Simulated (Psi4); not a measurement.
**PBE0/def2-SVP (core potential) run of SnNH4F (SMILES [NH2][SnH2][F])**

Aim: the vertical ionisation energy of SnNH4F at PBE0/def2-SVP (core potential), from 2 runs. 

Program for the calculation: Psi4 1.11.

1 further run of the same task is left out (set aside as unsound or not needed).

## (1) The molecule

SnNH4F: 7 atoms, total charge 0, spin state singlet. As SMILES, `[NH2][SnH2][F]`. The shape is that of a PBE0-D4/def2-TZVP optimisation. This is one conformer, not always the lowest.

Bond lengths: N1–Sn2 1.995 Å, Sn2–F3 1.926 Å, N1–H4 1.008 Å, N1–H5 1.008 Å, Sn2–H6 1.699 Å, Sn2–H7 1.699 Å. Angles: N1–Sn2–F3 105.2°, N1–Sn2–H6 111.6°, N1–Sn2–H7 111.8°, F3–Sn2–H6 103.8°, F3–Sn2–H7 103.8°, Sn2–N1–H4 117.7°, Sn2–N1–H5 117.8°, H6–Sn2–H7 119.0°, H4–N1–H5 110.3°.

## (2) A single-point energy at PBE0/def2-SVP (core potential)

Contents of fh4nsn.xyz:

```xyz
7
FH4NSn
N     -0.824600     0.088300    -0.943000
Sn     0.497700    -0.065100     0.542900
F      0.233900    -1.827500     1.272400
H     -1.584200     0.741400    -0.829600
H     -0.469500     0.125500    -1.885700
H      0.113100     0.971100     1.833800
H      2.094900    -0.101800    -0.036600
```

Contents of run_ase.py:

```python
import numpy as np
from ase.calculators.psi4 import Psi4
from ase.io import read

mol = read('fh4nsn.xyz')
calc = Psi4(atoms=mol, method='pbe0', basis='def2-SVP', memory='2200MB', num_threads=1, charge=0, multiplicity=1, label='psi4-calc')
calc.psi4.set_options({'puream': True, 'e_convergence': 1e-09, 'd_convergence': 1e-08, 'scf_type': 'pk', 'dft_radial_points': 99, 'dft_spherical_points': 590})
mol.calc = calc

print(f'energy: {mol.get_potential_energy():.6f} eV')
```

The run is started by

```bash
$ python run_ase.py
```

psi4-calc.dat:

```text
[...]
    !!!  WARNING: ECP capability is in beta. Please check occupations closely.  !!!
[...]
  Running in c1 symmetry.
[...]
  Nuclear repulsion =  145.283382765587589
[...]
  Multiplicity = 1
[...]
  Nalpha       = 21
  Nbeta        = 21
[...]
    Number of basis functions: 74
[...]
   @RKS iter   1:  -370.71793743806654   -1.48451e+00   1.15040e-02 DIIS/ADIIS
[...]
   @RKS iter  11:  -371.02199450276601   -2.55795e-12   4.67043e-09 DIIS
[...]
    Orbital Energies [Eh]
    ---------------------
    Doubly Occupied:
       1A    -24.694816     2A    -14.380136     3A     -5.164921
       4A     -3.499429     5A     -3.497793     6A     -3.497256
       7A     -1.130360     8A     -1.069533     9A     -1.064895
      10A     -1.061424    11A     -1.060802    12A     -1.035179
      13A     -0.844939    14A     -0.537770    15A     -0.498675
      16A     -0.402069    17A     -0.389976    18A     -0.386091
      19A     -0.351088    20A     -0.334485    21A     -0.272608
[...]
  @RKS Final Energy:  -371.02199450276601
   => Energetics <=
    Nuclear Repulsion Energy =            145.2833827655875893
    One-Electron Energy =                -882.4995236026934435
    Two-Electron Energy =                 394.2182874310404941
    DFT Exchange-Correlation Energy =     -28.0241410967006743
    Empirical Dispersion Energy =           0.0000000000000000
    VV10 Nonlocal Energy =                  0.0000000000000000
    Total Energy =                       -371.0219945027660060
[...]
 Multipole Moments:
 ------------------------------------------------------------------------------------
     Multipole            Electronic (a.u.)      Nuclear  (a.u.)        Total (a.u.)
 ------------------------------------------------------------------------------------
 L = 1.  Multiply by 2.5417464519 to convert [e a0] to [Debye]
 Dipole X            :         12.7671128          -12.6133992            0.1537136
 Dipole Y            :         10.7071392           -9.3422708            1.3648684
 Dipole Z            :          7.3762530           -7.9986764           -0.6224235
 Magnitude           :                                                    1.5079471
[...]
```

The script printed:

```text
energy: -10096.022716 eV
```

Wall time 11 s (1 thread of Intel Xeon Platinum 8488C (Sapphire Rapids), shared host); peak memory 0.97 GiB.

## (3) The doublet cation: energy and forces at UPBE0/def2-SVP (core potential)

Contents of input.json:

```json
{
 "schema_name": "qcschema_input",
 "schema_version": 1,
 "molecule": {
  "schema_name": "qcschema_molecule",
  "schema_version": 2,
  "symbols": ["N", "Sn", "F", "H", "H", "H", "H"],
  "geometry": [-1.55826816, 0.16686282, -1.78201174, 0.94051669, -0.12302117, 1.02593231, 0.44200694, -3.45347449, 2.40448752, -2.99370413, 1.40104295, -1.56771679, -0.88722642, 0.23716063, -3.56345655, 0.21372802, 1.83511304, 3.46537977, 3.95878726, -0.19237412, -0.06916398],
  "molecular_charge": 1,
  "molecular_multiplicity": 2,
  "fix_symmetry": "c1",
  "fix_com": true,
  "fix_orientation": true
 },
 "driver": "gradient",
 "model": {
  "method": "pbe0",
  "basis": "def2-SVP"
 },
 "keywords": {
  "reference": "uks",
  "puream": true,
  "e_convergence": 1e-09,
  "d_convergence": 1e-08,
  "scf_type": "pk",
  "dft_radial_points": 99,
  "dft_spherical_points": 590,
  "maxiter": 100,
  "scf_properties": ["WIBERG_LOWDIN_INDICES", "LOWDIN_CHARGES", "QUADRUPOLE"]
 }
}
```

The run is started by

```bash
$ psi4 --qcschema input.json -n 1 --memory 2200MB
```

stdout, shortened:

```text
[...]
    !!!  WARNING: ECP capability is in beta. Please check occupations closely.  !!!
[...]
  Running in c1 symmetry.
[...]
  Nuclear repulsion =  145.283382864976971
[...]
  Multiplicity = 2
[...]
  Nalpha       = 21
  Nbeta        = 20
[...]
    Number of basis functions: 74
[...]
   @UKS iter   1:  -370.26612177869350   -1.05532e+00   1.14443e-02 DIIS/ADIIS
[...]
   @UKS iter  17:  -370.66121935318961   -1.59162e-12   6.50847e-09 DIIS
[...]
   @S^2 Observed:                7.546786087E-01
[...]
    Orbital Energies [Eh]
    ---------------------
    Alpha Occupied:
       1A    -24.903860     2A    -14.763435     3A     -5.398009
       4A     -3.735597     5A     -3.730753     6A     -3.726898
       7A     -1.346806     8A     -1.313814     9A     -1.296935
      10A     -1.294865    11A     -1.291181    12A     -1.257024
      13A     -1.204233    14A     -0.835621    15A     -0.803770
      16A     -0.698275    17A     -0.664429    18A     -0.589697
      19A     -0.587578    20A     -0.562259    21A     -0.537520
    Alpha Virtual:
      22A     -0.228800    23A     -0.199075    24A     -0.169058
      25A     -0.121293    26A     -0.114530    27A     -0.104570
[...]
  @UKS Final Energy:  -370.66121935318961
   => Energetics <=
    Nuclear Repulsion Energy =            145.2833828649769714
    One-Electron Energy =                -872.0355653202916528
    Two-Electron Energy =                 383.8678064870587150
    DFT Exchange-Correlation Energy =     -27.7768433849336098
    Empirical Dispersion Energy =           0.0000000000000000
    VV10 Nonlocal Energy =                  0.0000000000000000
    Total Energy =                       -370.6612193531896082
[...]
 Multipole Moments:
[...]
  -Total Gradient:
     Atom            X                  Y                   Z
    ------   -----------------  -----------------  -----------------
       1        0.016600269764    -0.012270903622     0.024682066342
       2       -0.056597620574     0.018973273868    -0.071092884711
       3        0.004089749472    -0.002345384254     0.005696412726
       4        0.024228981387    -0.006392727343     0.001407830650
       5        0.000226538611     0.006906871022     0.024254771105
       6        0.007216414371    -0.003198230235     0.006026212891
       7        0.004206450867    -0.001596502685     0.008948260035
[...]
```

The result, in JSON:

```text
{
 "driver": "gradient",
 "model": {
  "method": "pbe0",
  "basis": "def2-SVP"
 },
 "success": true,
 "return_result": [0.016600269763744104, -0.012270903621519197, 0.024682066341588274, -0.0565976205743335, 0.018973273867549587, -0.0710928847111642, 0.004089749471562931, -0.0023453842537782543, 0.0056964127261472305, 0.02422898138714924, -0.0063927273426840625, 0.001407830650426288, 0.00022653861066197767, 0.006906871021521606, 0.024254771104703032, 0.007216414370818644, -0.0031982302349173736, 0.006026212890861221, 0.004206450866582473, -0.0015965026845502477, 0.00894826003525509],
 "properties": {
  "calcinfo_nbasis": 74,
  "calcinfo_nmo": 74,
  "calcinfo_nalpha": 21,
  "calcinfo_nbeta": 20,
  "calcinfo_natom": 7,
  "nuclear_repulsion_energy": 145.28338286497697,
  "return_energy": -370.6612193531896,
  "return_gradient": [0.016600269763744104, -0.012270903621519197, 0.024682066341588274, -0.0565976205743335, 0.018973273867549587, -0.0710928847111642, 0.004089749471562931, -0.0023453842537782543, 0.0056964127261472305, 0.02422898138714924, -0.0063927273426840625, 0.001407830650426288, 0.00022653861066197767, 0.006906871021521606, 0.024254771104703032, 0.007216414370818644, -0.0031982302349173736, 0.006026212890861221, 0.004206450866582473, -0.0015965026845502477, 0.00894826003525509],
  "scf_one_electron_energy": -872.0355653202917,
  "scf_two_electron_energy": 383.8678064870587,
  "scf_xc_energy": -27.77684338493361,
  "scf_dipole_moment": [-0.41066843954711807, 1.3814265280883404, -1.2705940909021578],
  "scf_total_energy": -370.6612193531896,
  "scf_total_gradient": [0.016600269763744104, -0.012270903621519197, 0.024682066341588274, -0.0565976205743335, 0.018973273867549587, -0.0710928847111642, 0.004089749471562931, -0.0023453842537782543, 0.0056964127261472305, 0.02422898138714924, -0.0063927273426840625, 0.001407830650426288, 0.00022653861066197767, 0.006906871021521606, 0.024254771104703032, 0.007216414370818644, -0.0031982302349173736, 0.006026212890861221, 0.004206450866582473, -0.0015965026845502477, 0.00894826003525509],
  "scf_iterations": 17
 }
}
```

Run time: 25 s. Hardware: 1 thread of Intel Xeon Platinum 8488C (Sapphire Rapids), shared host; peak memory 0.96 GiB.

## (4) What came out

Level: PBE0/def2-SVP (core potential).

| quantity | value |
| --- | --- |
| singlet SnNH4F: total energy | -371.02199 Eh |
| singlet SnNH4F: dipole moment | 3.83 D |
| singlet SnNH4F: HOMO energy | -7.42 eV |
| singlet SnNH4F: LUMO energy | 0.24 eV |
| singlet SnNH4F: HOMO–LUMO gap | 7.66 eV |
| doublet cation: total energy | -370.66122 Eh |
| doublet cation: HOMO energy (highest over α and β) | -14.54 eV |
| doublet cation: LUMO energy (lowest over α and β) | -12.14 eV |
| doublet cation: ⟨S²⟩ | 0.755 |
| doublet cation: largest force on an atom | 4.774 eV/Å |
| vertical ionisation energy (to the doublet cation) | 9.817 eV |

**Reading.** Removing an electron at fixed nuclei costs 9.82 eV (226 kcal/mol). −ε(HOMO) before ionisation, 7.42 eV, is 2.40 eV below this ionisation energy.
